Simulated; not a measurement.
# WS2: gaps at several levels of theory, part 2 of 4

How do gap and band edges of WS2 move from rung to rung, and at what price?

DFT PBE+D3(BJ), scalar-relativistic, plane waves, PAW. Steps at another level of theory say so in their titles or inputs.

### 3 A loose first relaxation

input.yaml reads:

```yaml
crystal:
  lattice:
    - [3.17692326, 0.0, 0.0]
    - [-1.58846163, 2.75129625, 0.0]
    - [0.0, 0.0, 12.52422332]
  atoms:
    - { symbol: W, position: [0.33333333, 0.66666667, 0.25] }
    - { symbol: W, position: [0.66666667, 0.33333333, 0.75] }
    - { symbol: S, position: [0.33333333, 0.66666667, 0.621] }
    - { symbol: S, position: [0.66666667, 0.33333333, 0.121] }
    - { symbol: S, position: [0.33333333, 0.66666667, 0.879] }
    - { symbol: S, position: [0.66666667, 0.33333333, 0.379] }
basis:
  ecutwfc: 420
kpoints:
  mp_grid: { grid: [9, 9, 2] }
hamiltonian:
  xc: pbe
  dispersion: d3bj
scf:
  occupations: { method: gaussian, width: 0.1 }
output:
  forces: true
  stress: true
  eigenvalues: true
relax:
  adjacent_minimum: "off"
  f_tol: 0.05
  max_steps: 80
  cell: { stress_tol: 0.5 }
```

Launch:

```sh
$ dft run input.yaml --threads 2 --pin off --max-ram 5120MiB --backend cpu --events-out ev --progress --plain --runs-dir out
```

Standard output:

```text
Warning: RAYON_NUM_THREADS=2 ignored (pool sized by the plan → 2); use --threads N
Engine: dft, aarch64-unknown-linux-gnu
Pseudopotentials: kind: paw
Pseudopotential: W, paw, valence charge 14, recommended cutoff 420 eV (normal), W.paw
Pseudopotential: S, paw, valence charge 6, recommended cutoff 420 eV (normal), S.paw
Functional definition: PBE
  parameter kappa = 0.804
  parameter beta = 0.06672455060314922
  exchange = pbe_x(kappa = kappa, mu = beta*pi^2/3)
  correlation = pbe_c(beta = beta)
Crystal: 6 atoms, lattice volume = 109.470 Å³
Basis set: ecut = 420 eV, 2129 PW (Γ), exchange–correlation on 48×48×180 points (8 copies of the dense FFT grid, shifted against one another)
Bands: 32, of which v1, the nominal top of the filled ones, is band 26 counted from 1 (25 counted from 0)
Symmetry: 24 space group operations
Space group: P63/mmc (ITA 194), of the structure as read, at distance tolerance 4.8e-5 Å
k-points: 24 of 162
Non-local potential: W, projectors of the file, l = 0: 3, l = 1: 2, l = 2: 2, l = 3: 1
Non-local potential: S, projectors of the file, l = 0: 2, l = 1: 2, l = 2: 2
PAW form: soft (Blöchl's): semilocal exchange-correlation on the pseudo side does not see the compensation charge
PAW one-centre angular grid: W, 590 points (default); XC on 64 Gauss nodes
PAW one-centre angular grid: S, 110 points (default); XC on 64 Gauss nodes
Initial density: superposition of atomic densities (neutral atoms: chi_scale 0, normalization atom), corrected by the library's trained network
Initial wavefunctions: pseudopotential atomic-orbital guess
Functional: x = pbe(κ = 0.804, μ = 0.2195149727645171), c = pbe(β = 0.06672455060314922)
SCF iter   1: F=—  HF=-24385.199739 eV  |F-HF|=—  |Δ(HF+E_count)|=         —  Δρ=5.01e-3  dr2=1.32e-2  ethr=1.77e-3  ⟨swp⟩=5.7  Hψ=3373  notcnv=0
preconditioner: auto → Resta (q_TF=auto, 2.410 Å⁻¹)  ε∞=7.8  [insulator: Δε(μ)=1.112 eV  Ē_g=8.195 eV  σ=0.100 eV  W_gap=1.00  n_scr=26 (ndim 8)  ℏωp=21.3 eV  f_vac=0.016  D(μ)=0.00/eV (n_scr^D=0)  ε∞_Penn≈7.8]
SCF iter   2: F=—  HF=-24385.205764 eV  |F-HF|=—  |Δ(HF+E_count)|=   6.02e-3  Δρ=2.76e-3  dr2=2.28e-3  ethr=2.54e-5  ⟨swp⟩=2.1  Hψ=1234  notcnv=0  defer=3
SCF iter   3: F=—  HF=-24385.209676 eV  |F-HF|=—  |Δ(HF+E_count)|=   3.91e-3  Δρ=1.09e-3  dr2=4.58e-4  ethr=4.38e-6  ⟨swp⟩=2.2  Hψ=1098  notcnv=0  defer=3
SCF iter   4: F=—  HF=-24385.210394 eV  |F-HF|=—  |Δ(HF+E_count)|=   7.18e-4  Δρ=7.12e-5  dr2=7.67e-6  ethr=8.81e-7  ⟨swp⟩=2.0  Hψ=1118  notcnv=0  defer=3
SCF iter   5: F=—  HF=-24385.210518 eV  |F-HF|=—  |Δ(HF+E_count)|=   1.25e-4  Δρ=1.51e-5  dr2=2.88e-7  ethr=1.47e-8  ⟨swp⟩=2.0  Hψ=1088  notcnv=0  defer=3
SCF iter   6: F=-24385.210518 eV  HF=-24385.210518 eV  |F-HF|=1.69e-8  |Δ(HF+E_count)|=   6.48e-8  Δρ=5.21e-6  dr2=3.27e-8  ethr=1.92e-10  ⟨swp⟩=9.2  Hψ=3573  notcnv=0
SCF 1 converged in 6 iterations: F = -24385.210518 eV  dr2 = 3.27e-8
relax step   1: F+E_penalty+E_count = -24385.21051836 eV  Δ(F+E_penalty+E_count) = +0.000e0 eV  max|allowed force component| = 8.606e-1 eV/Å  Δτ_max = 0.0000 Å  P = -6.401 GPa  Ω = 109.470 Å³  (6 SCF iters, dr2 threshold 1.00e-7 eV, accepted)
Crystal: 6 atoms, lattice volume = 104.049 Å³
Basis set: ecut = 420 eV, 2009 PW (Γ), exchange–correlation on 48×48×180 points (8 copies of the dense FFT grid, shifted against one another)
Initial density: handed on by an earlier stage of this run
Initial wavefunctions: those handed on with the density
iter 1 solved again at ethr=1.34e-4 eV; its pass at ethr=3.10e-3 eV (dr2=6.97e-2 eV) is discarded
SCF iter   1: F=—  HF=-24385.313271 eV  |F-HF|=—  |Δ(HF+E_count)|=         —  Δρ=4.90e-3  dr2=6.85e-2  ethr=1.34e-4  ⟨swp⟩=1.6  Hψ=4138  notcnv=0
preconditioner: auto → Resta (q_TF=auto, 2.430 Å⁻¹)  ε∞=7.5  [insulator: Δε(μ)=1.015 eV  Ē_g=8.543 eV  σ=0.100 eV  W_gap=1.00  n_scr=26 (ndim 8)  ℏωp=21.8 eV  f_vac=0.008  D(μ)=0.00/eV (n_scr^D=0)  ε∞_Penn≈7.5]
SCF iter   2: F=—  HF=-24385.301512 eV  |F-HF|=—  |Δ(HF+E_count)|=   1.18e-2  Δρ=2.26e-3  dr2=7.74e-3  ethr=1.32e-4  ⟨swp⟩=2.0  Hψ=965  notcnv=0
SCF iter   3: F=—  HF=-24385.299506 eV  |F-HF|=—  |Δ(HF+E_count)|=   2.01e-3  Δρ=9.56e-4  dr2=2.04e-3  ethr=1.49e-5  ⟨swp⟩=2.2  Hψ=1083  notcnv=0
SCF iter   4: F=—  HF=-24385.299227 eV  |F-HF|=—  |Δ(HF+E_count)|=   2.79e-4  Δρ=2.82e-4  dr2=9.22e-5  ethr=3.93e-6  ⟨swp⟩=2.0  Hψ=1085  notcnv=0
SCF iter   5: F=—  HF=-24385.299402 eV  |F-HF|=—  |Δ(HF+E_count)|=   1.75e-4  Δρ=5.41e-5  dr2=5.76e-6  ethr=1.77e-7  ⟨swp⟩=2.0  Hψ=1184  notcnv=0
SCF iter   6: F=-24385.299410 eV  HF=-24385.299409 eV  |F-HF|=5.04e-7  |Δ(HF+E_count)|=   6.87e-6  Δρ=1.44e-5  dr2=2.41e-7  ethr=1.15e-9  ⟨swp⟩=7.8  Hψ=3693  notcnv=0
SCF 2 converged in 6 iterations: F = -24385.299410 eV  dr2 = 2.41e-7
relax step   2: F+E_penalty+E_count = -24385.29940955 eV  Δ(F+E_penalty+E_count) = -8.889e-2 eV  max|allowed force component| = 4.703e-1 eV/Å  Δτ_max = 0.0093 Å  P = +2.849 GPa  Ω = 104.049 Å³  energy of the carried Pulay correction = +9.134e-4 eV  (6 SCF iters, dr2 threshold 6.00e-7 eV, accepted)
Crystal: 6 atoms, lattice volume = 103.770 Å³
iter 1 solved again at ethr=1.21e-5 eV; its pass at ethr=3.10e-3 eV (dr2=6.28e-3 eV) is discarded
SCF iter   1: F=—  HF=-24385.320398 eV  |F-HF|=—  |Δ(HF+E_count)|=         —  Δρ=2.36e-3  dr2=6.09e-3  ethr=1.21e-5  ⟨swp⟩=2.0  Hψ=3666  notcnv=0
preconditioner: auto → Resta (q_TF=auto, 2.432 Å⁻¹)  ε∞=7.6  [insulator: Δε(μ)=0.963 eV  Ē_g=8.489 eV  σ=0.100 eV  W_gap=1.00  n_scr=26 (ndim 8)  ℏωp=21.9 eV  f_vac=0.007  D(μ)=0.00/eV (n_scr^D=0)  ε∞_Penn≈7.6]
SCF iter   2: F=—  HF=-24385.319283 eV  |F-HF|=—  |Δ(HF+E_count)|=   1.12e-3  Δρ=1.14e-3  dr2=1.05e-3  ethr=1.17e-5  ⟨swp⟩=2.1  Hψ=973  notcnv=0
SCF iter   3: F=—  HF=-24385.319040 eV  |F-HF|=—  |Δ(HF+E_count)|=   2.43e-4  Δρ=4.97e-4  dr2=2.56e-4  ethr=2.02e-6  ⟨swp⟩=2.4  Hψ=1110  notcnv=0
SCF iter   4: F=—  HF=-24385.319002 eV  |F-HF|=—  |Δ(HF+E_count)|=   3.75e-5  Δρ=8.49e-5  dr2=1.15e-5  ethr=4.93e-7  ⟨swp⟩=2.2  Hψ=1138  notcnv=0
SCF iter   5: F=-24385.319006 eV  HF=-24385.319005 eV  |F-HF|=3.04e-7  |Δ(HF+E_count)|=   2.92e-6  Δρ=1.75e-5  dr2=5.02e-7  ethr=1.15e-9  ⟨swp⟩=5.3  Hψ=3923  notcnv=0
SCF 3 converged in 5 iterations: F = -24385.319006 eV  dr2 = 5.02e-7
relax step   3: F+E_penalty+E_count = -24385.31900571 eV  Δ(F+E_penalty+E_count) = -1.960e-2 eV  max|allowed force component| = 6.856e-2 eV/Å  Δτ_max = 0.0300 Å  P = +0.159 GPa  Ω = 103.770 Å³  energy of the carried Pulay correction = +9.617e-4 eV  (5 SCF iters, dr2 threshold 6.00e-7 eV, accepted)
Crystal: 6 atoms, lattice volume = 105.333 Å³
Basis set: ecut = 420 eV, 2033 PW (Γ), exchange–correlation on 48×48×180 points (8 copies of the dense FFT grid, shifted against one another)
iter 1 solved again at ethr=5.40e-6 eV; its pass at ethr=3.10e-3 eV (dr2=2.81e-3 eV) is discarded
SCF iter   1: F=—  HF=-24385.320010 eV  |F-HF|=—  |Δ(HF+E_count)|=         —  Δρ=1.44e-3  dr2=2.64e-3  ethr=5.40e-6  ⟨swp⟩=2.4  Hψ=3981  notcnv=0
preconditioner: auto → Resta (q_TF=auto, 2.425 Å⁻¹)  ε∞=7.6  [insulator: Δε(μ)=1.027 eV  Ē_g=8.454 eV  σ=0.100 eV  W_gap=1.00  n_scr=26 (ndim 8)  ℏωp=21.7 eV  f_vac=0.013  D(μ)=0.00/eV (n_scr^D=0)  ε∞_Penn≈7.6]
SCF iter   2: F=—  HF=-24385.319578 eV  |F-HF|=—  |Δ(HF+E_count)|=   4.33e-4  Δρ=8.15e-4  dr2=7.10e-4  ethr=5.08e-6  ⟨swp⟩=1.9  Hψ=1012  notcnv=0
SCF iter   3: F=—  HF=-24385.319472 eV  |F-HF|=—  |Δ(HF+E_count)|=   1.05e-4  Δρ=2.02e-4  dr2=1.36e-4  ethr=1.37e-6  ⟨swp⟩=2.1  Hψ=1108  notcnv=0
SCF iter   4: F=—  HF=-24385.319554 eV  |F-HF|=—  |Δ(HF+E_count)|=   8.17e-5  Δρ=8.85e-5  dr2=1.28e-5  ethr=2.62e-7  ⟨swp⟩=2.0  Hψ=995  notcnv=0
SCF iter   5: F=—  HF=-24385.319561 eV  |F-HF|=—  |Δ(HF+E_count)|=   7.41e-6  Δρ=2.60e-5  dr2=9.56e-7  ethr=2.45e-8  ⟨swp⟩=2.0  Hψ=1197  notcnv=0
SCF iter   6: F=-24385.319562 eV  HF=-24385.319562 eV  |F-HF|=5.46e-8  |Δ(HF+E_count)|=   1.01e-6  Δρ=3.97e-6  dr2=1.88e-8  ethr=5.65e-10  ⟨swp⟩=6.2  Hψ=3311  notcnv=0
SCF 4 converged in 6 iterations: F = -24385.319562 eV  dr2 = 1.88e-8
relax step   4: F+E_penalty+E_count = -24385.31956229 eV  Δ(F+E_penalty+E_count) = -5.566e-4 eV  max|allowed force component| = 8.359e-3 eV/Å  Δτ_max = 0.0195 Å  P = -0.422 GPa  Ω = 105.333 Å³  energy of the carried Pulay correction = +6.928e-4 eV  (6 SCF iters, dr2 threshold 2.94e-7 eV, accepted)
Initial wavefunctions: pseudopotential atomic-orbital guess (no wavefunctions were taken with the density)
iter 1 solved again at ethr=2.00e-7 eV; its pass at ethr=3.10e-3 eV (dr2=1.04e-4 eV) is discarded
SCF iter   1: F=—  HF=-24385.318785 eV  |F-HF|=—  |Δ(HF+E_count)|=         —  Δρ=6.67e-5  dr2=6.61e-7  ethr=2.00e-7  ⟨swp⟩=3.6  Hψ=5571  notcnv=0
preconditioner: auto → Resta (q_TF=auto, 2.425 Å⁻¹)  ε∞=7.6  [insulator: Δε(μ)=1.022 eV  Ē_g=8.454 eV  σ=0.100 eV  W_gap=1.00  n_scr=26 (ndim 8)  ℏωp=21.7 eV  f_vac=0.011  D(μ)=0.00/eV (n_scr^D=0)  ε∞_Penn≈7.6]
SCF iter   2: F=—  HF=-24385.318874 eV  |F-HF|=—  |Δ(HF+E_count)|=   8.94e-5  Δρ=3.49e-5  dr2=1.80e-7  ethr=1.27e-9  ⟨swp⟩=2.4  Hψ=1319  notcnv=0
SCF iter   3: F=-24385.318875 eV  HF=-24385.318875 eV  |F-HF|=6.00e-10  |Δ(HF+E_count)|=   1.49e-7  Δρ=2.15e-6  dr2=5.29e-9  ethr=1.15e-11  ⟨swp⟩=5.1  Hψ=4052  notcnv=0
SCF 5 converged in 3 iterations: F = -24385.318875 eV  dr2 = 5.29e-9
relax step   5: F+E_penalty+E_count = -24385.31887459 eV  Δ(F+E_penalty+E_count) = +6.877e-4 eV  max|allowed force component| = 8.245e-3 eV/Å  Δτ_max = 0.0000 Å  P = -0.422 GPa  Ω = 105.333 Å³  stress off target by 4.44e-1 GPa  SCF on the basis re-selected at this cell (its energy is not comparable with the rows above)  (3 SCF iters)
basis re-selected at this cell: Δ(F+E_penalty+E_count) = +6.877e-4 eV, ΔP = -0.000 GPa vs the last step (what re-selecting the basis moved, of the pressure what is left beyond the Pulay correction that the steps carried, after the strain that the cell walked since its last selection, with what the two solves' SCF thresholds leave and, on support functions, any second-order correction that the steps lacked; it is no measure of the basis error at this ecutwfc). This SCF's stress stands 4.44e-1 GPa from its target on what of the cell is left free (relax.cell.stress_tol is 5.00e-1 GPa) and its largest allowed force component is 8.25e-3 eV/Å (relax.f_tol is 5.00e-2 eV/Å): within both
SCF converged after 3 iterations
Free energy (F): -24385.318875 eV
Harris-Foulkes:  -24385.318875 eV  (|F-HF|=6.00e-10)
Internal energy: -24385.318875 eV  (E = F + TS)
E sigma→0 (E₀):  -24385.318875 eV
Fermi energy:    12.437843 eV
--- Per-component energies (eV) ---
  E_band       = -363.242822
  E_kinetic    = 1334.130212
  E_local      = -3398.226027  (includes V_loc(G=0)·N_el)
  E_nonlocal   = 114.793975
  E_hartree    = 1343.691925
  E_xc         = -925.045185
  E_vxc        = -831.088882  (∫ρ·V_xc dr)
  E_paw        = -19526.309223  (= ΣΔE_a)
  E_vpaw       = -270.239574  (= ΣTr[D̂ρ^β])
  E_aug_tail   = -0.000126  (compensation charges beyond the density's cutoff)
  E_ewald      = -3325.762572
  E_disp       = -2.591855  (pairwise vdW)
  E_smearing   = -0.000000  (= −TS)
  E_closure    = -0.000000  (closes the sum)
  Σ components = -24385.318875   (vs F -24385.318875, Δ=0.00e0)
--- Forces (eV/Å), atoms counted from 1 ---
  atom   1  W      0.00000000    -0.00000000     0.00000000
  atom   2  W     -0.00000000     0.00000000     0.00000000
  atom   3  S     -0.00000000    -0.00000000     0.00824527
  atom   4  S     -0.00000000     0.00000000     0.00824527
  atom   5  S     -0.00000000    -0.00000000    -0.00824527
  atom   6  S      0.00000000     0.00000000    -0.00824527
  max |Σ_I F_I| component: 1.39e-17 eV/Å
--- Stress (GPa, compression-positive) ---
       -0.444051      -0.000000      -0.000000
        0.000000      -0.444051      -0.000000
       -0.000000      -0.000000      -0.378764
  P = ⅓ Tr σ = -0.4223 GPa (-4.223 kbar)
--- Band table (eV; the first three rows and the last of 24) ---
  k-point 0: bands = ["-62.6437", "-62.6437", "-26.9413", "-26.9412", "-26.7629", "-26.7629", "-26.7629", "-26.7629", "-3.7306", "-3.4630", "-2.2184", "-1.7184", "4.2268", "5.3855", "7.9986", "8.4359", "8.4359", "8.4530", "8.4530", "9.6599", "9.6599", "9.7239", "9.7239", "10.4972", "10.6723", "11.9388", "14.1933", "14.1933", "14.2057", "14.2057", "14.2207", "14.2207"]
  k-point 1: bands = ["-62.6437", "-62.6437", "-26.9413", "-26.9413", "-26.7629", "-26.7629", "-26.7629", "-26.7629", "-3.6140", "-3.6140", "-1.9561", "-1.9561", "4.7216", "4.7216", "8.4443", "8.4443", "8.4443", "8.4443", "9.0138", "9.0138", "9.6918", "9.6918", "9.6918", "9.6918", "11.6299", "11.6299", "14.1818", "14.1818", "14.1818", "14.1818", "14.3463", "14.3463"]
  k-point 2: bands = ["-62.6415", "-62.6415", "-26.9335", "-26.9334", "-26.8062", "-26.8062", "-26.7730", "-26.7730", "-3.5232", "-3.2560", "-2.1273", "-1.6533", "4.4748", "5.6306", "7.7099", "7.9105", "7.9483", "8.6310", "8.6608", "8.9779", "9.3423", "9.4156", "9.6993", "10.6309", "10.6901", "11.5175", "13.8648", "14.0282", "14.0536", "14.1679", "14.1833", "14.2833"]
  k-point 23: bands = ["-62.6226", "-62.6226", "-27.0324", "-27.0324", "-26.9971", "-26.9971", "-26.8654", "-26.8654", "-1.0682", "-1.0682", "-0.9990", "-0.9990", "5.4077", "5.4077", "5.8064", "5.8064", "6.7198", "6.7198", "7.1076", "7.1076", "8.1586", "8.1586", "8.7903", "8.7903", "11.2456", "11.2456", "13.1958", "13.1958", "14.4610", "14.4610", "15.3051", "15.3051"]
--- Relaxed structure (4 steps of the walk, 4 accepted, 1 SCFs on fresh bases) ---
  F+E_penalty+E_count = -24385.31887459 eV   max|allowed force component| = 8.245e-3 eV/Å   (the final SCF, on the basis selected at the relaxed cell)
  cell:  # Å, volume = 105.3333 Å³
    - [3.1579480265427664, -4.2634482335993956e-35, 0.0]
    - [-1.5789740132713832, 2.7348632148169703, 0.0]
    - [0.0, 0.0, 12.19621661545673]
  atoms:
    - { symbol: W, position: [0.33333333333333337, 0.6666666666666667, 0.25] }
    - { symbol: W, position: [0.6666666666666666, 0.33333333333333337, 0.7499999999999999] }
    - { symbol: S, position: [0.33333333333333337, 0.6666666666666667, 0.6209062980098078] }
    - { symbol: S, position: [0.6666666666666666, 0.33333333333333337, 0.12090629800980777] }
    - { symbol: S, position: [0.33333333333333337, 0.6666666666666667, 0.8790937019901921] }
    - { symbol: S, position: [0.6666666666666666, 0.33333333333333337, 0.37909370199019216] }
```

It took 12 s on 2 threads of Arm Neoverse V2, shared host; peak memory 0.42 GiB.

Relaxation path:

```
step  energy from step 1 (eV/cell)  largest force component (eV/Å)  pressure (GPa)  volume (Å³)
   1                        0.0000                          0.8606           -6.40       109.47
   2                       -0.0889                          0.4703            2.85       104.05
   3                       -0.1085                          0.0686            0.16       103.77
   4                       -0.1090                          0.0084           -0.42       105.33
   5                       -0.1084                          0.0082           -0.42       105.33
```

Step 1 is the start. Step 5 repeats the geometry before it on a plane-wave basis chosen anew for that cell, so its energy need not be comparable with the rows above.

|  | before | after | change |
| --- | --- | --- | --- |
| a (Å) | 3.177 | 3.158 | -0.6 % |
| b (Å) | 3.177 | 3.158 | -0.6 % |
| c (Å) | 12.524 | 12.196 | -2.6 % |
| volume (Å³/atom) | 18.24 | 17.56 | -3.8 % |
| shortest distance (Å) | 2.444 | 2.409 | -1.4 % |
| space group (0.01 Å) | P6_3/mmc | P6_3/mmc | same |

Forces and stress were held to the start's 24 operations: a distortion of lower symmetry was not tested.

[end of part 2 of 4]
